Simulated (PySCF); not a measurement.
# BeAl: changing the method, part 2 of 3

PySCF 2.14.0; each run moves one setting of the base script, with the edits that it forces.

**3. Stability test**

Variant 1 changes step after the SCF: optimize → stability.

The input, input.py:

```python
from pyscf import gto, scf

mol = gto.M(
    atom='Be 0 0 0; Al 0 0 2.155',
    basis='6-31+g*',
    charge=0,
    spin=1,
    verbose=4,
)
mf = scf.UHF(mol)
mf = mf.density_fit(auxbasis='def2-universal-jkfit')
mf.kernel()
mf.stability(internal=True, external=True)
mf.dip_moment()
print('orbital energies (hartree):', [e[max(0, n-3):n+3].round(4) for e, n in zip(mf.mo_energy, mol.nelec)])
```

Command:

```
python input.py
```

Log:

```text
PySCF version 2.14.0

[INPUT] verbose = 4
[INPUT] num. atoms = 2
[INPUT] num. electrons = 17
[INPUT] charge = 0
[INPUT] spin (= nelec alpha-beta = 2S) = 1
[INPUT] symmetry False subgroup None
[INPUT] Mole.unit = angstrom
[INPUT] Symbol           X                Y                Z      unit          X                Y                Z       unit  Magmom
[INPUT]  1 Be     0.000000000000   0.000000000000   0.000000000000 AA    0.000000000000   0.000000000000   0.000000000000 Bohr   0.0
[INPUT]  2 Al     0.000000000000   0.000000000000   2.155000000000 AA    0.000000000000   0.000000000000   4.072359798438 Bohr   0.0

nuclear repulsion = 12.769009265819
number of shells = 18
number of NR pGTOs = 86
number of NR cGTOs = 40
basis = 6-31+g*
ecp = {}

******** <class 'pyscf.df.df_jk.DFUHF'> ********
method = DFUHF
initial guess = minao
damping factor = 0
level_shift factor = 0
DIIS = <class 'pyscf.scf.diis.CDIIS'>
diis_start_cycle = 1
diis_space = 8
diis_damp = 0
SCF conv_tol = 1e-09
SCF conv_tol_grad = None
SCF max_cycles = 50
direct_scf = False
number electrons alpha = 9  beta = 8
Set gradient conv threshold to 3.16228e-05
******** <class 'pyscf.df.df.DF'> ********
auxbasis = def2-universal-jkfit
init E= -256.57227147904

[... the frontier-level lines of each cycle are left out ...]

cycle= 1 E= -256.39106967044  delta_E= 0.181  |g|= 0.0841  |ddm|= 0.915
cycle= 2 E= -256.408408148274  delta_E= -0.0173  |g|= 0.0327  |ddm|= 0.285
cycle= 3 E= -256.410833908412  delta_E= -0.00243  |g|= 0.0148  |ddm|= 0.142
cycle= 4 E= -256.411860949782  delta_E= -0.00103  |g|= 0.0061  |ddm|= 0.114
cycle= 5 E= -256.412118745477  delta_E= -0.000258  |g|= 0.00447  |ddm|= 0.0421
cycle= 6 E= -256.412319170366  delta_E= -0.0002  |g|= 0.00358  |ddm|= 0.0342
cycle= 7 E= -256.41248946676  delta_E= -0.00017  |g|= 0.00367  |ddm|= 0.0288
cycle= 8 E= -256.41242269165  delta_E= 6.68e-05  |g|= 0.00318  |ddm|= 0.0119
cycle= 9 E= -256.412357726845  delta_E= 6.5e-05  |g|= 0.00129  |ddm|= 0.0438
cycle= 10 E= -256.412364255351  delta_E= -6.53e-06  |g|= 0.000493  |ddm|= 0.024
cycle= 11 E= -256.412366061058  delta_E= -1.81e-06  |g|= 0.000216  |ddm|= 0.00875
cycle= 12 E= -256.412366314446  delta_E= -2.53e-07  |g|= 9.06e-05  |ddm|= 0.00254
cycle= 13 E= -256.412366356764  delta_E= -4.23e-08  |g|= 1.8e-05  |ddm|= 0.000934
cycle= 14 E= -256.412366358005  delta_E= -1.24e-09  |g|= 5.57e-06  |ddm|= 0.000177
cycle= 15 E= -256.412366358099  delta_E= -9.4e-11  |g|= 1.85e-06  |ddm|= 6.13e-05
Extra cycle  E= -256.41236635811  delta_E= -1.14e-11  |g|= 1.12e-06  |ddm|= 7.35e-06
converged SCF energy = -256.41236635811  <S^2> = 0.76009919  2S+1 = 2.0100738
uhf_internal: lowest eigs of H = [-0.11834466 -0.04619634 -0.01609458]
<class 'pyscf.df.df_jk.DFUHF'> wavefunction has an internal instability
uhf_real2complex: lowest eigs of H = [0.00373115 0.01567912 0.04873886]
<class 'pyscf.df.df_jk.DFUHF'> wavefunction is stable in the real -> complex stability analysis
uhf_external: lowest eigs of H = [-0.059117   -0.02541681 -0.02139793]
<class 'pyscf.df.df_jk.DFUHF'> wavefunction has an UHF/UKS -> GHF/GKS instability
Dipole moment(X, Y, Z, Debye):  0.00000,  0.00000, -1.38939
orbital energies (hartree): [array([-0.5004, -0.274 , -0.2325, -0.0086, -0.0026,  0.0455]), array([-3.2005e+00, -4.4670e-01, -2.5340e-01, -7.0000e-04,  2.0000e-04,
        1.9600e-02])]
```

Wall time 1.7 s (1 thread, shared host).

Outcome: E(SCF) = -256.412366 Eh (no change), 15 cycles, ⟨S²⟩ = 0.760, μ = 1.39 D, internal unstable; real -> complex stable; UHF/UKS -> GHF/GKS unstable.

The bond length is a typed value, not an optimised one. A lower solution of the same kind exists, so this energy is an upper bound.

**4. CASSCF (ROHF)**

Variant 2 changes step after the SCF: optimize → casscf; SCF type: UHF → ROHF; active space: none → 5 electrons in 5 orbitals.

The input, input.py:

```python
from pyscf import gto, scf, mcscf

mol = gto.M(
    atom='Be 0 0 0; Al 0 0 2.155',
    basis='6-31+g*',
    charge=0,
    spin=1,
    verbose=4,
)
mf = scf.ROHF(mol)
mf = mf.density_fit(auxbasis='def2-universal-jkfit')
mf.kernel()
mc = mcscf.CASSCF(mf, 5, 5)
mc.kernel()
mc.analyze()
mf.dip_moment()
print('orbital energies (hartree):', mf.mo_energy[..., max(0, mol.nelec[1]-3):mol.nelec[0]+3].round(4))
```

Command:

```
python input.py
```

Log:

```text
PySCF version 2.14.0

[INPUT] verbose = 4
[INPUT] num. atoms = 2
[INPUT] num. electrons = 17
[INPUT] charge = 0
[INPUT] spin (= nelec alpha-beta = 2S) = 1
[INPUT] symmetry False subgroup None
[INPUT] Mole.unit = angstrom
[INPUT] Symbol           X                Y                Z      unit          X                Y                Z       unit  Magmom
[INPUT]  1 Be     0.000000000000   0.000000000000   0.000000000000 AA    0.000000000000   0.000000000000   0.000000000000 Bohr   0.0
[INPUT]  2 Al     0.000000000000   0.000000000000   2.155000000000 AA    0.000000000000   0.000000000000   4.072359798438 Bohr   0.0

nuclear repulsion = 12.769009265819
number of shells = 18
number of NR pGTOs = 86
number of NR cGTOs = 40
basis = 6-31+g*
ecp = {}

******** <class 'pyscf.df.df_jk.DFROHF'> ********
method = DFROHF
initial guess = minao
damping factor = 0
level_shift factor = 0
DIIS = <class 'pyscf.scf.diis.CDIIS'>
diis_start_cycle = 1
diis_space = 8
diis_damp = 0
SCF conv_tol = 1e-09
SCF conv_tol_grad = None
SCF max_cycles = 50
direct_scf = False
num. doubly occ = 8  num. singly occ = 1
Set gradient conv threshold to 3.16228e-05
******** <class 'pyscf.df.df.DF'> ********
auxbasis = def2-universal-jkfit
init E= -256.57227147904

WARN: HOMO -0.030202650487957 >= LUMO -0.0302026504879551

cycle= 1 E= -256.39106967044  delta_E= 0.181  |g|= 0.101  |ddm|= 0.915
  HOMO = -0.125499354313853  LUMO = -0.0290710671591425  gap/eV = 2.62395
cycle= 2 E= -256.408087802335  delta_E= -0.017  |g|= 0.0384  |ddm|= 0.308
  HOMO = -0.0967872166436266  LUMO = -0.00656665903498577  gap/eV = 2.45503
cycle= 3 E= -256.409517458038  delta_E= -0.00143  |g|= 0.0163  |ddm|= 0.0997
  HOMO = -0.0941900547735357  LUMO = -0.00377084270184613  gap/eV = 2.46043
cycle= 4 E= -256.410277574688  delta_E= -0.00076  |g|= 0.00693  |ddm|= 0.0794
  HOMO = -0.0949936387177048  LUMO = -0.00452889441299065  gap/eV = 2.46167
cycle= 5 E= -256.410580640839  delta_E= -0.000303  |g|= 0.00516  |ddm|= 0.0479
  HOMO = -0.0953131846406179  LUMO = -0.0045820273130206  gap/eV = 2.46892
cycle= 6 E= -256.410756362999  delta_E= -0.000176  |g|= 0.00252  |ddm|= 0.042
  HOMO = -0.0950363215047374  LUMO = -0.00420273200274424  gap/eV = 2.47171
cycle= 7 E= -256.41082137108  delta_E= -6.5e-05  |g|= 0.000307  |ddm|= 0.0365
  HOMO = -0.0946368678289329  LUMO = -0.00415257069389874  gap/eV = 2.46220
cycle= 8 E= -256.410821706178  delta_E= -3.35e-07  |g|= 5.21e-05  |ddm|= 0.00414
  HOMO = -0.0947205054451361  LUMO = -0.00415684051722609  gap/eV = 2.46436
cycle= 9 E= -256.410821711341  delta_E= -5.16e-09  |g|= 1.19e-05  |ddm|= 0.000402
  HOMO = -0.0947287774330399  LUMO = -0.00415718643231955  gap/eV = 2.46458
cycle= 10 E= -256.410821711667  delta_E= -3.26e-10  |g|= 2.78e-06  |ddm|= 7.95e-05
  HOMO = -0.0947276224890847  LUMO = -0.00415787989632177  gap/eV = 2.46453
Extra cycle  E= -256.410821711679  delta_E= -1.22e-11  |g|= 1.09e-06  |ddm|= 1.46e-05
converged SCF energy = -256.410821711679

******** <class 'pyscf.mcscf.df.DFCASSCF'> ********
CAS (3e+2e, 5o), ncore = 6, nvir = 29
max_cycle_macro = 50
max_cycle_micro = 4
conv_tol = 1e-07
conv_tol_grad = None
orbital rotation max_stepsize = 0.02
orbital rotation threshold for CI restart = 0.01
augmented hessian ah_max_cycle = 30
augmented hessian ah_conv_tol = 1e-12
augmented hessian ah_linear dependence = 1e-14
augmented hessian ah_level shift = 1e-08
augmented hessian ah_start_tol = 2.5
augmented hessian ah_start_cycle = 3
augmented hessian ah_grad_trust_region = 3
kf_trust_region = 3
kf_interval = 4
ci_response_space = 4
ci_grad_trust_region = 3
with_dep4 0
natorb = False
canonicalization = True
sorting_mo_energy = False
ao2mo_level = 2
internal_rotation = False
******** <class 'pyscf.fci.direct_spin1.FCISolver'> ********
max. cycles = 50
conv_tol = 1e-08
davidson only = False
linear dependence = 1e-12
level shift = 0.001
max iter space = 12
nroots = 1
pspace_size = 400
spin = None
DFCASCI/DFCASSCF: density fitting for JK matrix and 2e integral transformation
CASCI E = -256.420213946874  S^2 = 0.7500000
Set conv_tol_grad to 0.000316228
macro iter   1 ( 21 JK    4 micro), CASSCF E = -256.437307376026  dE = -1.70934292e-02  S^2 = 0.7500002
               |grad[o]|=0.0204  |grad[c]|=0.0162  |ddm|=0.168  |maxRot[o]|= 0.31
macro iter   2 ( 21 JK    4 micro), CASSCF E = -256.444999064548  dE = -7.69168852e-03  S^2 = 0.7500000
               |grad[o]|=0.028  |grad[c]|= 0.01  |ddm|=0.0544  |maxRot[o]|=0.312
macro iter   3 ( 18 JK    4 micro), CASSCF E = -256.447774111670  dE = -2.77504712e-03  S^2 = 0.7500000
               |grad[o]|=0.016  |grad[c]|=0.00855  |ddm|=0.0568  |maxRot[o]|=0.213
macro iter   4 (  9 JK    4 micro), CASSCF E = -256.447875655450  dE = -1.01543780e-04  S^2 = 0.7500001
               |grad[o]|=0.00284  |grad[c]|=0.000967  |ddm|=0.0153  |maxRot[o]|=0.0404
macro iter   5 (  9 JK    4 micro), CASSCF E = -256.447878338466  dE = -2.68301631e-06  S^2 = 0.7500001
               |grad[o]|=0.000532  |grad[c]|=0.000141  |ddm|=0.00399  |maxRot[o]|=0.00318
macro iter   6 (  3 JK    1 micro), CASSCF E = -256.447878401136  dE = -6.26699830e-08  S^2 = 0.7500001
               |grad[o]|=0.000108  |grad[c]|=6.22e-05  |ddm|=0.000383  |maxRot[o]|=0.000306
1-step CASSCF converged in   6 macro ( 81 JK  21 micro) steps
CASSCF canonicalization
Density matrix diagonal elements [1.96852698 1.75413704 1.         0.05767968 0.21965629]
CASSCF energy = -256.447878401136
CASCI E = -256.447878401136  E(CI) = -4.33860150058348  S^2 = 0.7500001
Natural occ [1.98089822 1.76378293 1.         0.19763917 0.05767968]
Natural orbital (expansion on meta-Lowdin AOs) in CAS space
               #1        #2        #3        #4        #5
0 Be 1s          0.01728  -0.00269   0.00000  -0.00075   0.00000
0 Be 2s          0.37961  -0.72006  -0.00000   0.51488  -0.00000
0 Be 3s         -0.06212  -0.00065  -0.00000   0.10616  -0.00000
0 Be 4s         -0.02487   0.00632   0.00000   0.03664  -0.00000
0 Be 2px        -0.00000  -0.00000  -0.23085   0.00000   0.64896
0 Be 2py        -0.00000  -0.00000   0.28165   0.00000   0.53190
0 Be 2pz         0.11383   0.06764   0.00000  -0.36701   0.00000
0 Be 3px         0.00000  -0.00000   0.00449  -0.00000  -0.14627
0 Be 3py        -0.00000  -0.00000  -0.00548  -0.00000  -0.11989
0 Be 3pz        -0.05879   0.02587   0.00000   0.11417   0.00000
0 Be 4px        -0.00000  -0.00000  -0.00221  -0.00000  -0.05166
0 Be 4py        -0.00000   0.00000   0.00270   0.00000  -0.04234
0 Be 4pz         0.02246   0.02267   0.00000  -0.05643  -0.00000
0 Be 3dxy        0.00220  -0.00946  -0.00000   0.00490   0.00000
0 Be 3dyz        0.00000  -0.00000   0.02061   0.00000   0.04492
0 Be 3dz^2       0.00043  -0.03126  -0.00000   0.07631  -0.00000
0 Be 3dxz        0.00000   0.00000  -0.01689  -0.00000   0.05481
0 Be 3dx2-y2     0.00044  -0.00189  -0.00000   0.00098  -0.00000
1 Al 1s         -0.00514  -0.00125   0.00000  -0.00077  -0.00000
1 Al 2s          0.03249   0.00728   0.00000   0.00535   0.00000
1 Al 3s          0.89213   0.40588   0.00000   0.00108   0.00000
1 Al 4s          0.01318   0.06100  -0.00000  -0.11257   0.00000
1 Al 5s         -0.00690   0.00771  -0.00000  -0.01763   0.00000
1 Al 2px        -0.00000   0.00000   0.00087  -0.00000  -0.00078
1 Al 2py        -0.00000  -0.00000  -0.00106  -0.00000  -0.00064
1 Al 2pz        -0.00336  -0.00202  -0.00000  -0.00139   0.00000
1 Al 3px         0.00000   0.00000  -0.58317  -0.00000   0.35197
1 Al 3py        -0.00000  -0.00000   0.71152   0.00000   0.28848
1 Al 3pz        -0.17276   0.55277  -0.00000   0.72776  -0.00000
1 Al 4px        -0.00000   0.00000  -0.05187   0.00000   0.02983
1 Al 4py         0.00000  -0.00000   0.06329   0.00000   0.02445
1 Al 4pz         0.03536  -0.01565  -0.00000  -0.03822  -0.00000
1 Al 5px        -0.00000   0.00000  -0.04023   0.00000   0.03418
1 Al 5py         0.00000  -0.00000   0.04909  -0.00000   0.02802
1 Al 5pz         0.04089   0.01223   0.00000  -0.10463  -0.00000
1 Al 3dxy       -0.00028   0.00095  -0.00000  -0.00217  -0.00000
1 Al 3dyz        0.00000   0.00000  -0.07551   0.00000  -0.12701
1 Al 3dz^2       0.06502  -0.01066   0.00000  -0.10225  -0.00000
1 Al 3dxz        0.00000  -0.00000   0.06189  -0.00000  -0.15496
1 Al 3dx2-y2    -0.00006   0.00019   0.00000  -0.00044   0.00000
<mo_coeff-mcscf|mo_coeff-hf>  1      1        1.00000000
<mo_coeff-mcscf|mo_coeff-hf>  2      2        0.99998901
<mo_coeff-mcscf|mo_coeff-hf>  3      3        0.99979526
<mo_coeff-mcscf|mo_coeff-hf>  4      4        0.99999990
<mo_coeff-mcscf|mo_coeff-hf>  5      5        0.99997836
<mo_coeff-mcscf|mo_coeff-hf>  6      6        0.99999991
<mo_coeff-mcscf|mo_coeff-hf>  7      7        0.99973649
<mo_coeff-mcscf|mo_coeff-hf>  8      8        0.99875204
<mo_coeff-mcscf|mo_coeff-hf>  9      9        0.98425564
<mo_coeff-mcscf|mo_coeff-hf>  10     10       0.71140668
<mo_coeff-mcscf|mo_coeff-hf>  10     17      -0.55755975
<mo_coeff-mcscf|mo_coeff-hf>  11     11       0.81551315
<mo_coeff-mcscf|mo_coeff-hf>  11     15       0.44915639
<mo_coeff-mcscf|mo_coeff-hf>  12     12       0.88953659
<mo_coeff-mcscf|mo_coeff-hf>  13     10       0.59529640
<mo_coeff-mcscf|mo_coeff-hf>  13     14      -0.45155345
<mo_coeff-mcscf|mo_coeff-hf>  13     17       0.64402569
<mo_coeff-mcscf|mo_coeff-hf>  14     13       0.99433801
<mo_coeff-mcscf|mo_coeff-hf>  15     14       0.89216188
<mo_coeff-mcscf|mo_coeff-hf>  16     11      -0.40260310
<mo_coeff-mcscf|mo_coeff-hf>  16     12      -0.40442151
<mo_coeff-mcscf|mo_coeff-hf>  16     15       0.80769039
<mo_coeff-mcscf|mo_coeff-hf>  17     18       0.95195871
<mo_coeff-mcscf|mo_coeff-hf>  18     16       0.98909020
<mo_coeff-mcscf|mo_coeff-hf>  19     21       0.91871625
<mo_coeff-mcscf|mo_coeff-hf>  20     20       0.98370712
<mo_coeff-mcscf|mo_coeff-hf>  21     19       0.98661769
<mo_coeff-mcscf|mo_coeff-hf>  22     22       0.99879732
<mo_coeff-mcscf|mo_coeff-hf>  23     23       0.98698983
<mo_coeff-mcscf|mo_coeff-hf>  24     24       0.97372769
<mo_coeff-mcscf|mo_coeff-hf>  25     25       0.99833328
<mo_coeff-mcscf|mo_coeff-hf>  26     26       0.99449424
<mo_coeff-mcscf|mo_coeff-hf>  27     27       0.96063209
<mo_coeff-mcscf|mo_coeff-hf>  28     28       0.99784283
<mo_coeff-mcscf|mo_coeff-hf>  29     29       0.99727654
<mo_coeff-mcscf|mo_coeff-hf>  30     30       0.99539375
<mo_coeff-mcscf|mo_coeff-hf>  31     31       0.99999304
<mo_coeff-mcscf|mo_coeff-hf>  32     32       0.99878054
<mo_coeff-mcscf|mo_coeff-hf>  33     33       0.99826199
<mo_coeff-mcscf|mo_coeff-hf>  34     34       0.99960568
<mo_coeff-mcscf|mo_coeff-hf>  35     35       0.99957104
<mo_coeff-mcscf|mo_coeff-hf>  36     37       0.99988035
<mo_coeff-mcscf|mo_coeff-hf>  37     36       0.99999304
<mo_coeff-mcscf|mo_coeff-hf>  38     38       0.99837926
<mo_coeff-mcscf|mo_coeff-hf>  39     39       0.99990227
<mo_coeff-mcscf|mo_coeff-hf>  40     40       0.99989166
** Largest CI components **
  [alpha occ-orbitals] [beta occ-orbitals]            CI coefficient
  [0 1 2]              [0 1]                          -0.917114277177
  [0 1 2]              [0 4]                           0.157089763504
  [0 2 3]              [0 3]                          -0.101073493260
  [0 2 4]              [0 1]                          -0.107425338464
  [0 2 4]              [0 4]                          -0.292336306060
 ** Mulliken pop on meta-lowdin orthogonal AOs  **
 ** Mulliken pop  **
pop of  0 Be 1s           1.99999
pop of  0 Be 2s           1.25267
pop of  0 Be 3s           0.00987
pop of  0 Be 4s           0.00156
pop of  0 Be 2px          0.07758
pop of  0 Be 2py          0.09565
pop of  0 Be 2pz          0.06037
pop of  0 Be 3px          0.00125
pop of  0 Be 3py          0.00086
pop of  0 Be 3pz          0.01061
pop of  0 Be 4px          0.00016
pop of  0 Be 4py          0.00011
pop of  0 Be 4pz          0.00254
pop of  0 Be 3dxy         0.00017
pop of  0 Be 3dyz         0.00054
pop of  0 Be 3dz^2        0.00288
pop of  0 Be 3dxz         0.00046
pop of  0 Be 3dx2-y2      0.00001
pop of  1 Al 1s           2.00000
pop of  1 Al 2s           1.99987
pop of  1 Al 3s           1.86974
pop of  1 Al 4s           0.00943
pop of  1 Al 5s           0.00026
pop of  1 Al 2px          1.99999
pop of  1 Al 2py          1.99999
pop of  1 Al 2pz          1.99999
pop of  1 Al 3px          0.34725
pop of  1 Al 3py          0.51107
pop of  1 Al 3pz          0.70279
pop of  1 Al 4px          0.00275
pop of  1 Al 4py          0.00404
pop of  1 Al 4pz          0.00320
pop of  1 Al 5px          0.00169
pop of  1 Al 5py          0.00246
pop of  1 Al 5pz          0.00574
pop of  1 Al 3dxy         0.00000
pop of  1 Al 3dyz         0.00663
pop of  1 Al 3dz^2        0.01064
pop of  1 Al 3dxz         0.00522
pop of  1 Al 3dx2-y2      0.00000
 ** Mulliken atomic charges  **
charge of    0Be =      0.48273
charge of    1Al =     -0.48273
Mulliken spin population analysis on meta-Lowdin AOs:
 ** Mulliken pop on meta-lowdin orthogonal AOs  **
 ** Mulliken pop  **
pop of  0 Be 1s           0.00000
pop of  0 Be 2s          -0.04526
pop of  0 Be 3s           0.00001
pop of  0 Be 4s           0.00003
pop of  0 Be 2px          0.05300
pop of  0 Be 2py          0.07890
pop of  0 Be 2pz         -0.00288
pop of  0 Be 3px          0.00002
pop of  0 Be 3py          0.00003
pop of  0 Be 3pz          0.00039
pop of  0 Be 4px          0.00000
pop of  0 Be 4py          0.00001
pop of  0 Be 4pz         -0.00016
pop of  0 Be 3dxy        -0.00001
pop of  0 Be 3dyz         0.00042
pop of  0 Be 3dz^2       -0.00029
pop of  0 Be 3dxz         0.00028
pop of  0 Be 3dx2-y2     -0.00000
pop of  1 Al 1s           0.00000
pop of  1 Al 2s           0.00001
pop of  1 Al 3s           0.00174
pop of  1 Al 4s          -0.00084
pop of  1 Al 5s          -0.00002
pop of  1 Al 2px          0.00000
pop of  1 Al 2py          0.00000
pop of  1 Al 2pz          0.00000
pop of  1 Al 3px          0.33825
pop of  1 Al 3py          0.50352
pop of  1 Al 3pz          0.05258
pop of  1 Al 4px          0.00268
pop of  1 Al 4py          0.00398
pop of  1 Al 4pz          0.00008
pop of  1 Al 5px          0.00161
pop of  1 Al 5py          0.00240
pop of  1 Al 5pz         -0.00014
pop of  1 Al 3dxy        -0.00000
pop of  1 Al 3dyz         0.00567
pop of  1 Al 3dz^2        0.00015
pop of  1 Al 3dxz         0.00381
pop of  1 Al 3dx2-y2     -0.00000
 ** Mulliken atomic charges  **
charge of    0Be =      3.91549
charge of    1Al =     12.08451
spop of 0 Be 1s         0.00000
spop of 0 Be 2s        -0.04526
spop of 0 Be 3s         0.00001
spop of 0 Be 4s         0.00003
spop of 0 Be 2px        0.05300
spop of 0 Be 2py        0.07890
spop of 0 Be 2pz       -0.00288
spop of 0 Be 3px        0.00002
spop of 0 Be 3py        0.00003
spop of 0 Be 3pz        0.00039
spop of 0 Be 4px        0.00000
spop of 0 Be 4py        0.00001
spop of 0 Be 4pz       -0.00016
spop of 0 Be 3dxy      -0.00001
spop of 0 Be 3dyz       0.00042
spop of 0 Be 3dz^2     -0.00029
spop of 0 Be 3dxz       0.00028
spop of 0 Be 3dx2-y2   -0.00000
spop of 1 Al 1s         0.00000
spop of 1 Al 2s         0.00001
spop of 1 Al 3s         0.00174
spop of 1 Al 4s        -0.00084
spop of 1 Al 5s        -0.00002
spop of 1 Al 2px        0.00000
spop of 1 Al 2py        0.00000
spop of 1 Al 2pz        0.00000
spop of 1 Al 3px        0.33825
spop of 1 Al 3py        0.50352
spop of 1 Al 3pz        0.05258
spop of 1 Al 4px        0.00268
spop of 1 Al 4py        0.00398
spop of 1 Al 4pz        0.00008
spop of 1 Al 5px        0.00161
spop of 1 Al 5py        0.00240
spop of 1 Al 5pz       -0.00014
spop of 1 Al 3dxy      -0.00000
spop of 1 Al 3dyz       0.00567
spop of 1 Al 3dz^2      0.00015
spop of 1 Al 3dxz       0.00381
spop of 1 Al 3dx2-y2   -0.00000
Mulliken atomic spins:
spin of  0Be =      0.08451
spin of  1Al =      0.91549
Dipole moment(X, Y, Z, Debye):  0.00000, -0.00000, -1.41378
orbital energies (hartree): [-3.2063e+00 -4.7300e-01 -2.6350e-01 -9.4700e-02 -4.2000e-03 -1.7000e-03
  4.6100e-02]
```

Run time: 2 s. Hardware: 1 thread, shared host.

Outcome: E(SCF) = -256.410822 Eh (+0.0420 eV from the base), 10 cycles, E(CAS) − E(SCF) = -0.03706 Eh, μ = 1.41 D (of the SCF density).

The bond length is a typed value, not an optimised one.

Natural occupations of the active orbitals: 1.98, 1.76, 1.00, 0.20, 0.06. 2 lie more than 0.1 from a whole number, so several configurations matter.

(Part 2 of 3 ends here.)
